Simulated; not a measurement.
Geometry optimisation, DFT PBE-D3(BJ), scalar-relativistic, plane waves, PAW.

Input file:

```yaml
crystal:
  lattice:
    - [5.794033, 0.0, 0.0]
    - [2.897016, 5.01778, 0.0]
    - [0.0, 0.0, 18.91351]
  atoms:
    - { symbol: Mg, position: [0.0, 0.0, 0.05287226] }
    - { symbol: O, position: [0.33333342, 0.83333329, 0.11540439] }
    - { symbol: Mg, position: [5.0e-08, 0.49999997, 0.05287226] }
    - { symbol: O, position: [0.33333337, 0.33333332, 0.11540439] }
    - { symbol: Mg, position: [0.5, 0.0, 0.05287226] }
    - { symbol: O, position: [0.83333342, 0.83333329, 0.11540439] }
    - { symbol: Mg, position: [0.50000005, 0.49999997, 0.05287226] }
    - { symbol: O, position: [0.83333336, 0.33333332, 0.11540439] }
    - { symbol: Mg, position: [0.66666674, 0.66666663, 0.17793651] }
    - { symbol: O, position: [1.00000005, 0.49999997, 0.24046864] }
    - { symbol: Mg, position: [0.66666668, 0.16666666, 0.17793651] }
    - { symbol: O, position: [0.99999999, 0.0, 0.24046864] }
    - { symbol: Mg, position: [0.16666674, 0.66666663, 0.17793651] }
    - { symbol: O, position: [0.50000005, 0.49999997, 0.24046864] }
    - { symbol: Mg, position: [0.16666668, 0.16666666, 0.17793651] }
    - { symbol: O, position: [0.5, 0.0, 0.24046864] }
    - { symbol: Mg, position: [0.33333337, 0.33333332, 0.30300077] }
    - { symbol: O, position: [0.66666668, 0.16666666, 0.3655329] }
    - { symbol: Mg, position: [0.33333342, 0.83333329, 0.30300077] }
    - { symbol: O, position: [0.66666674, 0.66666663, 0.3655329] }
    - { symbol: Mg, position: [0.83333336, 0.33333332, 0.30300077] }
    - { symbol: O, position: [0.16666668, 0.16666666, 0.3655329] }
    - { symbol: Mg, position: [0.83333342, 0.83333329, 0.30300077] }
    - { symbol: O, position: [0.16666674, 0.66666663, 0.3655329] }
    - { symbol: Cl, position: [0.75000008, 0.74999996, 0.44431256] }
    - { symbol: Cl, position: [0.94444456, 1.11111105, 0.42052005] }
basis:
  ecutwfc: 420.0
kpoints:
  mp_grid: { grid: [3, 3, 1] }
hamiltonian:
  xc: pbe
  dispersion: d3bj
  pseudopotentials: { kind: paw, paw: { folder: soft_1 } }
scf:
  occupations: { method: gaussian, width: 0.02 }
  lower_state_search: "off"
relax:
  f_tol: 0.03
  max_steps: 60
  adjacent_minimum: "off"
  constraints: [{ sites: [0, 1, 2, 3, 4, 5, 6, 7] }]
output:
  write_density: true
  write_potential: true
  elf: true
  volumetric_format: npy
```

Command:

```bash
$ dft run input.yaml --threads 4 --pin off --max-ram 10240MiB --backend cpu --events-out ev --progress --plain --runs-dir out
```

Where does it end, and by what steps?

The forces met the threshold. Limits of this set-up: coarse k mesh, thin slab, slab without dipole correction, a typed lattice constant that wasn't relaxed here. After 19 steps the energy has fallen by 2.562 eV; Cl26 moved furthest, 1.60 Å. Parted: O22–Cl26 (1.80 → 3.25 Å).

```csv
step,energy less start (eV),largest force component (eV/Å),accepted
0,0.0000,2.417,yes
1,-0.7969,1.625,yes
2,-1.5110,1.000,yes
3,-1.7383,0.577,yes
4,-1.7944,0.679,yes
5,-1.8443,0.275,yes
6,-1.8632,0.317,yes
7,-1.8706,0.181,yes
8,-1.8822,0.137,yes
9,-1.8944,0.174,yes
10,-1.9219,0.646,yes
11,-1.9698,0.602,yes
12,-2.1189,0.686,yes
13,-2.2641,0.498,yes
14,-2.4011,0.482,yes
15,-2.4942,0.344,yes
16,-2.5509,0.158,yes
17,-2.5601,0.083,yes
18,-2.5615,0.037,yes
19,-2.5618,0.003,yes
```

```xyz
26
Lattice="5.7940 0.0000 0.0000 2.8970 5.0178 0.0000 0.0000 0.0000 18.9135" Properties=species:S:1:pos:R:3
Mg 0.000 0.000 1.000
O 4.346 4.181 2.183
Mg 1.449 2.509 1.000
O 2.897 1.673 2.183
Mg 2.897 0.000 1.000
O 7.243 4.181 2.183
Mg 4.346 2.509 1.000
O 5.794 1.673 2.183
Mg 5.787 3.349 3.537
O 7.225 2.519 4.618
Mg 4.338 0.840 3.537
O 5.777 0.010 4.618
Mg 2.906 3.340 3.555
O 4.365 2.498 4.674
Mg 1.457 0.831 3.555
O 2.917 -0.011 4.674
Mg 2.835 1.708 6.087
O 4.334 0.843 7.074
Mg 4.283 4.217 6.087
O 5.782 3.352 7.074
Mg 5.832 1.651 5.971
O 1.399 0.865 7.037
Mg 7.281 4.159 5.971
O 2.848 3.373 7.037
Cl 5.850 3.313 8.703
Cl 7.299 5.821 8.703
```

Whether the end is a true minimum wasn't checked by a vibrational analysis.

The run took 5.9 min on 4 threads of Arm Neoverse V1, with other jobs on the host, peak memory 1.9 GiB.
